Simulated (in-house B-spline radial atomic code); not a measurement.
**P¹²⁺: excited configurations in jj coupling**

Aim: the energies of several excited configurations of P¹²⁺ above a reference configuration, each from its own self-consistent run.

Program: in-house B-spline radial atomic code version 1. Level of theory: Dirac-Hartree-Fock, average of configuration, Fermi nucleus, basis-set limit. These are calculated values, not measurements, unless marked.

## Step 1: The atom as given

| Item | Value |
| --- | --- |
| element | phosphorus (Z = 15) |
| charge | +12 |
| electrons | 3 |
| configuration | 1s2 2s1 |
| Hamiltonian | Dirac-Coulomb |
| nucleus | Fermi, rms radius 3.189 fm |

The run's settings:

```ini
Z = 15
electrons = 3.0
configuration = 1s2 2s1
hamiltonian = dirac
method = hf
spin_polarised = False
nucleus = fermi
rms_radius = 3.1889
mass_number = 31
atomic_mass = 30.97376199768
speed_of_light = 137.035999084
```

This reference run was done before. Its total energy is -238.854690 hartree, and its levels are (the highest eight at most):

```tsv
orbital	occupation	energy (eV)	<r> (bohr)
1s1/2	2	-2744.04	0.1023
2s1/2	1	-611.76	0.4351
```

## Step 2: Configuration 1s2 3s1

Changes to the settings of step 1:

```diff
@@ -2,3 +2,3 @@
 electrons = 3.0
-configuration = 1s2 2s1
+configuration = 1s2 3s1
 hamiltonian = dirac
```

From the run's result record (rounded, not every field):

```text
{
  "status": "converged",
  "iterations": 6,
  "energy [hartree]": {"total": -226.147085787, "kinetic": 227.481543547, "nuclear": -465.436162742, "coulomb": 21.0700562894, "exact_exchange": -9.26252288161},
  "breit [hartree]": {"gaunt": 0.04338936, "retardation": -0.0001322093, "frequency_dependence": 8.632691e-07},
  "qed [hartree]": {"self_energy": 0.04623492, "uehling": -0.002967353, "wichmann_kroll": 6.231143e-06},
  "recoil [hartree]": 0.004005317,
  "total_with_corrections [hartree]": -226.056548653,
  "orbitals [hartree, bohr; first row names the columns]": [
    ["name", "occ", "eps", "<r>"],
    ["1s1/2", 2.0, -102.28288, 0.1022],
    ["3s1/2", 1.0, -9.7737903, 0.99835]
  ],
  "sum_r [bohr^k]": {"-1": 31.02909, "1": 1.202755, "2": 1.160147},
  "energy_minus_base [hartree]": 12.7076045,
  "energy_minus_base_with_corrections [hartree]": 12.7032949
}
```

Wall time 0.16 s (1 thread, shared host).

energy_minus_base is the energy less that of the reference run.

## Step 3: Configuration 1s2 6p-1

In configurations, a minus sign after the shell means j = l − 1/2 and a plus sign j = l + 1/2; the count of electrons follows.

Changes to the settings of step 2:

```diff
@@ -2,3 +2,3 @@
 electrons = 3.0
-configuration = 1s2 3s1
+configuration = 1s2 6p-1
 hamiltonian = dirac
```

Results of the run:

```text
{
  "status": "converged",
  "iterations": 7,
  "energy [hartree]": {"total": -218.736180026, "kinetic": 220.024848366, "nuclear": -448.669195287, "coulomb": 19.1060759718, "exact_exchange": -9.19790907718},
  "breit [hartree]": {"gaunt": 0.04256088, "retardation": -4.290908e-05, "frequency_dependence": 5.707843e-08},
  "qed [hartree]": {"self_energy": 0.04551002, "uehling": -0.00292441, "wichmann_kroll": 6.141097e-06},
  "recoil [hartree]": 0.003867695,
  "total_with_corrections [hartree]": -218.647202556,
  "orbitals [hartree, bohr; first row names the columns]": [
    ["name", "occ", "eps", "<r>"],
    ["1s1/2", 2.0, -103.23257, 0.10218],
    ["6p1/2", 1.0, -2.3628722, 4.0492]
  ],
  "sum_r [bohr^k]": {"-1": 29.9113, "1": 4.253519, "2": 18.41613},
  "energy_minus_base [hartree]": 20.1185103,
  "energy_minus_base_with_corrections [hartree]": 20.112641
}
```

It took 0.33 s on 1 thread, shared host.

## Step 4: Run with 1s2 5s1

Changes to the settings of step 3:

```diff
@@ -2,3 +2,3 @@
 electrons = 3.0
-configuration = 1s2 6p-1
+configuration = 1s2 5s1
 hamiltonian = dirac
```

Results of the run:

```text
{
  "status": "converged",
  "iterations": 7,
  "energy [hartree]": {"total": -219.834705097, "kinetic": 221.129087, "nuclear": -451.13990658, "coulomb": 19.3824320503, "exact_exchange": -9.20631756706},
  "breit [hartree]": {"gaunt": 0.04252796, "retardation": -2.85602e-05, "frequency_dependence": 2.012414e-07},
  "qed [hartree]": {"self_energy": 0.04566779, "uehling": -0.002933696, "wichmann_kroll": 6.160561e-06},
  "recoil [hartree]": 0.003893518,
  "total_with_corrections [hartree]": -219.745571725,
  "orbitals [hartree, bohr; first row names the columns]": [
    ["name", "occ", "eps", "<r>"],
    ["1s1/2", 2.0, -103.0986, 0.10218],
    ["5s1/2", 1.0, -3.4613969, 2.8171]
  ],
  "sum_r [bohr^k]": {"-1": 30.07601, "1": 3.021477, "2": 8.916965},
  "energy_minus_base [hartree]": 19.0199852,
  "energy_minus_base_with_corrections [hartree]": 19.0142719
}
```

Run time: 0.19 s. Hardware: 1 thread, shared host.

## Step 5: Run with 1s2 5f+1

Changes to the settings of step 4:

```diff
@@ -2,3 +2,3 @@
 electrons = 3.0
-configuration = 1s2 5s1
+configuration = 1s2 5f+1
 hamiltonian = dirac
```

Results of the run:

```text
{
  "status": "converged",
  "iterations": 7,
  "energy [hartree]": {"total": -219.753935516, "kinetic": 221.03716031, "nuclear": -451.023650669, "coulomb": 19.4247447252, "exact_exchange": -9.19218988247},
  "breit [hartree]": {"gaunt": 0.04230014, "retardation": -4.523419e-08, "frequency_dependence": 5.648489e-10},
  "qed [hartree]": {"self_energy": 0.04551665, "uehling": -0.002924683, "wichmann_kroll": 6.141663e-06},
  "recoil [hartree]": 0.003892088,
  "total_with_corrections [hartree]": -219.665145222,
  "orbitals [hartree, bohr; first row names the columns]": [
    ["name", "occ", "eps", "<r>"],
    ["1s1/2", 2.0, -103.07038, 0.10217],
    ["5f7/2", 1.0, -3.3806268, 2.4224]
  ],
  "sum_r [bohr^k]": {"-1": 30.06826, "1": 2.62673, "2": 6.681249},
  "energy_minus_base [hartree]": 19.1007548,
  "energy_minus_base_with_corrections [hartree]": 19.0946984
}
```

Wall time 0.33 s (1 thread, shared host).

## Step 6: Run with 1s2 5g+1

Changes to the settings of step 5:

```diff
@@ -2,3 +2,3 @@
 electrons = 3.0
-configuration = 1s2 5f+1
+configuration = 1s2 5g+1
 hamiltonian = dirac
```

Results of the run:

```text
{
  "status": "converged",
  "iterations": 7,
  "energy [hartree]": {"total": -219.753613058, "kinetic": 221.036229396, "nuclear": -451.022211974, "coulomb": 19.4245518188, "exact_exchange": -9.19218229987},
  "breit [hartree]": {"gaunt": 0.04230004, "retardation": -2.207941e-10, "frequency_dependence": 2.089202e-12},
  "qed [hartree]": {"self_energy": 0.04551642, "uehling": -0.002924684, "wichmann_kroll": 6.141665e-06},
  "recoil [hartree]": 0.003892082,
  "total_with_corrections [hartree]": -219.664823068,
  "orbitals [hartree, bohr; first row names the columns]": [
    ["name", "occ", "eps", "<r>"],
    ["1s1/2", 2.0, -103.07047, 0.10217],
    ["5g9/2", 1.0, -3.3803043, 2.115]
  ],
  "sum_r [bohr^k]": {"-1": 30.06816, "1": 2.319383, "2": 4.908081},
  "energy_minus_base [hartree]": 19.1010772,
  "energy_minus_base_with_corrections [hartree]": 19.0950205
}
```

Wall time 0.33 s (1 thread, shared host).

## Step 7: The excitation energies

| net move | configuration | energy above the reference (eV) | with Breit, QED, recoil (eV) | largest <r> (bohr) |
| --- | --- | --- | --- | --- |
| 2s → 3s | 1s2 3s1 | 345.79 | 345.67 | 0.998 |
| 2s → 5s | 1s2 5s1 | 517.56 | 517.40 | 2.82 |
| 2s → 5f7/2 | 1s2 5f+1 | 519.76 | 519.59 | 2.42 |
| 2s → 5g9/2 | 1s2 5g+1 | 519.77 | 519.60 | 2.12 |
| 2s → 6p1/2 | 1s2 6p-1 | 547.45 | 547.29 | 4.05 |

What this shows: The energies run from 345.79 eV (2s → 3s) to 547.45 eV (2s → 6p1/2). These are averages over configurations, without correlation, not spectroscopic levels.
